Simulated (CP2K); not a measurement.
# Pade/SZV-MOLOPT-SR-GTH (core potential) run of CBrClF2 (SMILES FC(F)(Cl)Br)

What is the energy change on altering one bond length of CBrClF2 at Pade/SZV-MOLOPT-SR-GTH (core potential)? 

The calculation is run with CP2K 2026.2.

1 further run of the same task is left out (it didn't finish).

**1. The molecule**

CBrClF2 has 5 atoms, charge 0, and is taken as a singlet. SMILES: `FC(F)(Cl)Br`. The shape is that of a PBE0-D4/def2-TZVP optimisation.

Bond lengths: F1–C2 1.325 Å, C2–F3 1.325 Å, C2–Cl4 1.755 Å, C2–Br5 1.936 Å. Angles: F1–C2–F3 108.1°, F1–C2–Cl4 109.5°, F1–C2–Br5 109.1°, F3–C2–Cl4 109.5°, F3–C2–Br5 109.1°, Cl4–C2–Br5 111.6°.

**2. A single-point energy at Pade/SZV-MOLOPT-SR-GTH (core potential)**

molecule.xyz

```xyz
5

F     -1.109500     0.024800     0.813100
C     -0.019800    -0.087100     0.067100
F      0.823600    -0.897500     0.690400
Cl    -0.444800    -0.770600    -1.492300
Br     0.800400     1.656800    -0.119700
```

job.inp

```
&FORCE_EVAL
 METHOD Quickstep
 &DFT
  BASIS_SET_FILE_NAME BASIS_MOLOPT
  POTENTIAL_FILE_NAME GTH_POTENTIALS
  CHARGE 0
  MULTIPLICITY 1
  &QS
   METHOD GPW
   EPS_DEFAULT 1.0E-10
  &END QS
  &MGRID
   CUTOFF 400
   REL_CUTOFF 50
   NGRIDS 4
  &END MGRID
  &POISSON
   PERIODIC NONE
   POISSON_SOLVER MULTIPOLE
  &END POISSON
  &SCF
   SCF_GUESS ATOMIC
   EPS_SCF 1.0E-06
   MAX_SCF 50
   &OT ON
    MINIMIZER DIIS
    PRECONDITIONER FULL_SINGLE_INVERSE
   &END OT
   &OUTER_SCF
    EPS_SCF 1.0E-06
    MAX_SCF 5
   &END OUTER_SCF
  &END SCF
  &XC
   &XC_FUNCTIONAL PADE
   &END XC_FUNCTIONAL
  &END XC
  &PRINT
   &MOMENTS
    PERIODIC F
    REFERENCE COM
    MAX_MOMENT 1
   &END MOMENTS
   &MO_CUBES
    NLUMO 1
    NHOMO -1
    WRITE_CUBE F
   &END MO_CUBES
   &HIRSHFELD OFF
   &END HIRSHFELD
  &END PRINT
 &END DFT
 &SUBSYS
  &CELL
   ABC [angstrom] 8.9 9.6 9.3
   PERIODIC NONE
  &END CELL
  &TOPOLOGY
   COORD_FILE_NAME molecule.xyz
   COORD_FILE_FORMAT XYZ
   &CENTER_COORDINATES
   &END CENTER_COORDINATES
  &END TOPOLOGY
  &KIND F
   BASIS_SET SZV-MOLOPT-SR-GTH-q7
   POTENTIAL GTH-PADE-q7
  &END KIND
  &KIND C
   BASIS_SET SZV-MOLOPT-SR-GTH-q4
   POTENTIAL GTH-PADE-q4
  &END KIND
  &KIND Cl
   BASIS_SET SZV-MOLOPT-SR-GTH-q7
   POTENTIAL GTH-PADE-q7
  &END KIND
  &KIND Br
   BASIS_SET SZV-MOLOPT-SR-GTH-q7
   POTENTIAL GTH-PADE-q7
  &END KIND
 &END SUBSYS
&END FORCE_EVAL

&GLOBAL
 PROJECT job
 RUN_TYPE ENERGY
 PRINT_LEVEL MEDIUM
&END GLOBAL
```

On the command line:

```console
$ OMP_NUM_THREADS=1 cp2k.psmp -i job.inp > job.out 2>&1
```

The program printed:

```text
CP2K| version string:                                       CP2K version 2026.2
[...]
 GLOBAL| Method name                                                        CP2K
[...]
 GLOBAL| Run type                                                         ENERGY
[...]
 DFT| Spin restricted Kohn-Sham (RKS) calculation                            RKS
 DFT| Multiplicity                                                             1
[...]
 DFT| Charge                                                                   0
[...]
 FUNCTIONAL| PADE:
 QS| Method:                                                                 GPW
[...]
 QS| Density cutoff [a.u.]:                                                200.0
[...]
 QS| Relative density cutoff [a.u.]:                                        25.0
[...]
                             - Atoms:                                          5
[...]
                             - Spherical basis functions:                     20
[...]
 Number of electrons:                                                         32
[...]
     1 OT DIIS     0.80E-01    0.2     0.32709090       -80.3786973430 -8.04E+01
[...]
    27 OT DIIS     0.80E-01    0.3     0.00000099       -82.3211793387 -8.74E-11
  *** SCF run converged in    27 steps ***
[...]
  Overlap energy of the core charge distribution:               0.00000004722086
  Self energy of the core charge distribution:               -200.80684834671297
  Core Hamiltonian energy:                                     54.22657701410363
  Hartree energy:                                              80.52278383768206
  Exchange-correlation energy:                                -16.26369189095461
  Total energy:                                               -82.32117933866107
[...]
                     Mulliken Population Analysis
 #  Atom  Element  Kind  Atomic population                           Net charge
       1     F        1          7.222384                             -0.222384
       2     C        2          3.565581                              0.434419
       3     F        1          7.222790                             -0.222790
       4     Cl       3          6.996129                              0.003871
       5     Br       4          6.993115                              0.006885
 # Total charge                             32.000000                 -0.000000
[...]
  Dipole moment [Debye]
    X=  0.5319188E-01 Y=  0.1767931E+00 Z= -0.4451375E+00  Total=      0.4819051
[...]
 HOMO - LUMO gap [eV] :    5.610537
 ENERGY| Total FORCE_EVAL ( QS ) energy [hartree]            -82.321179338661068
[...]
```

Wall time 8.7 s (1 thread of Arm Neoverse V1, shared host); peak memory 0.62 GiB.

**3. The distorted shape at the same level**

calc.inp

```
&GLOBAL
  PROJECT calc
  RUN_TYPE ENERGY
  PRINT_LEVEL MEDIUM
&END

&FORCE_EVAL
  METHOD Quickstep
  &DFT
    BASIS_SET_FILE_NAME BASIS_MOLOPT
    POTENTIAL_FILE_NAME GTH_POTENTIALS
    &QS
      METHOD GPW
      EPS_DEFAULT 1.0E-10
    &END
    # real-space grids
    &MGRID
      CUTOFF 400
      REL_CUTOFF 50
      NGRIDS 4
    &END
    &POISSON
      PERIODIC NONE
      POISSON_SOLVER MULTIPOLE
    &END
    &SCF
      SCF_GUESS ATOMIC
      EPS_SCF 1.0E-06
      MAX_SCF 150
      ADDED_MOS 5
      &DIAGONALIZATION
        ALGORITHM STANDARD
      &END
      &MIXING
        METHOD DIRECT_P_MIXING
        ALPHA 0.4
      &END
    &END
    &XC
      &XC_FUNCTIONAL PADE
      &END
    &END
    &PRINT
      &MOMENTS
        PERIODIC F
        REFERENCE COM
        MAX_MOMENT 1
      &END
      &MO ON
        ENERGIES T
        OCCUPATION_NUMBERS T
        NDIGITS 6
        &EACH
          QS_SCF 0
        &END
        ADD_LAST NUMERIC
      &END
      &HIRSHFELD OFF
      &END
    &END
  &END
  # structure
  &SUBSYS
    &CELL
      ABC 9.3 9.6 9.5
      PERIODIC NONE
    &END
    &COORD
      F     -1.436393     0.058368     1.036888
      C     -0.019800    -0.087100     0.067100
      F      0.823600    -0.897500     0.690400
      Cl    -0.444800    -0.770600    -1.492300
      Br     0.800400     1.656800    -0.119700
    &END
    &TOPOLOGY
      &CENTER_COORDINATES
      &END
    &END
    &KIND F
      BASIS_SET SZV-MOLOPT-SR-GTH-q7
      POTENTIAL GTH-PADE-q7
    &END
    &KIND C
      BASIS_SET SZV-MOLOPT-SR-GTH-q4
      POTENTIAL GTH-PADE-q4
    &END
    &KIND Cl
      BASIS_SET SZV-MOLOPT-SR-GTH-q7
      POTENTIAL GTH-PADE-q7
    &END
    &KIND Br
      BASIS_SET SZV-MOLOPT-SR-GTH-q7
      POTENTIAL GTH-PADE-q7
    &END
  &END
&END
```

On the command line:

```console
$ OMP_NUM_THREADS=1 cp2k.psmp -i calc.inp > calc.out 2>&1
```

The program printed, cut to the lines that bear on the results:

```text
CP2K| version string:                                       CP2K version 2026.2
[...]
 GLOBAL| Method name                                                        CP2K
[...]
 GLOBAL| Run type                                                         ENERGY
[...]
 DFT| Spin restricted Kohn-Sham (RKS) calculation                            RKS
 DFT| Multiplicity                                                             1
[...]
 DFT| Charge                                                                   0
[...]
 FUNCTIONAL| PADE:
 QS| Method:                                                                 GPW
[...]
 QS| Density cutoff [a.u.]:                                                200.0
[...]
 QS| Relative density cutoff [a.u.]:                                        25.0
[...]
                             - Atoms:                                          5
[...]
                             - Spherical basis functions:                     20
[...]
 Number of electrons:                                                         32
[...]
     1 P_Mix/Diag. 0.40E+00    0.2     1.55110647       -82.3279082398 -8.23E+01
[...]
    14 DIIS/Diag.  0.27E-06    0.3     0.00000039       -82.3192839029 -1.22E-12
  *** SCF run converged in    14 steps ***
[...]
  Overlap energy of the core charge distribution:               0.00000003414924
  Self energy of the core charge distribution:               -200.80684834671297
  Core Hamiltonian energy:                                     53.85275305043407
  Hartree energy:                                              80.76902862996315
  Exchange-correlation energy:                                -16.13421727074069
  Total energy:                                               -82.31928390290722
[...]
                     Mulliken Population Analysis
 #  Atom  Element  Kind  Atomic population                           Net charge
       1     F        1          7.285174                             -0.285174
       2     C        2          3.613498                              0.386502
       3     F        1          7.201577                             -0.201577
       4     Cl       3          6.953517                              0.046483
[...]
  Dipole moment [Debye]
    X=  0.1246910E+01 Y=  0.2291284E+00 Z= -0.1423783E+01  Total=      1.9064220
 ENERGY| Total FORCE_EVAL ( QS ) energy [hartree]            -82.319283902907216
[...]
```

Run time: 5.4 s. Hardware: 1 thread of Arm Neoverse V1, shared host; peak memory 0.68 GiB.

**4. Results**

At Pade/SZV-MOLOPT-SR-GTH (core potential):

| quantity | value |
| --- | --- |
| first shape: total energy | -82.32118 Eh |
| first shape: dipole moment | 0.48 D |
| first shape: HOMO energy | -7.46 eV |
| first shape: LUMO energy | -1.84 eV |
| first shape: HOMO–LUMO gap | 5.61 eV |
| distorted shape: total energy | -82.31928 Eh |
| distorted shape: dipole moment | 1.91 D |
| distorted shape: HOMO energy | -7.75 eV |
| distorted shape: LUMO energy | -3.05 eV |
| distorted shape: HOMO–LUMO gap | 4.69 eV |
| energy change with the F1–C2 bond stretched from 1.325 to 1.723 Å | 0.052 eV |

What this shows: With the F1–C2 bond stretched from 1.325 to 1.723 Å the energy rises by 0.05 eV (5.0 kJ/mol). The first shape isn't relaxed at this level, so the change isn't measured from a minimum. The minimal basis adds a large error of its own.
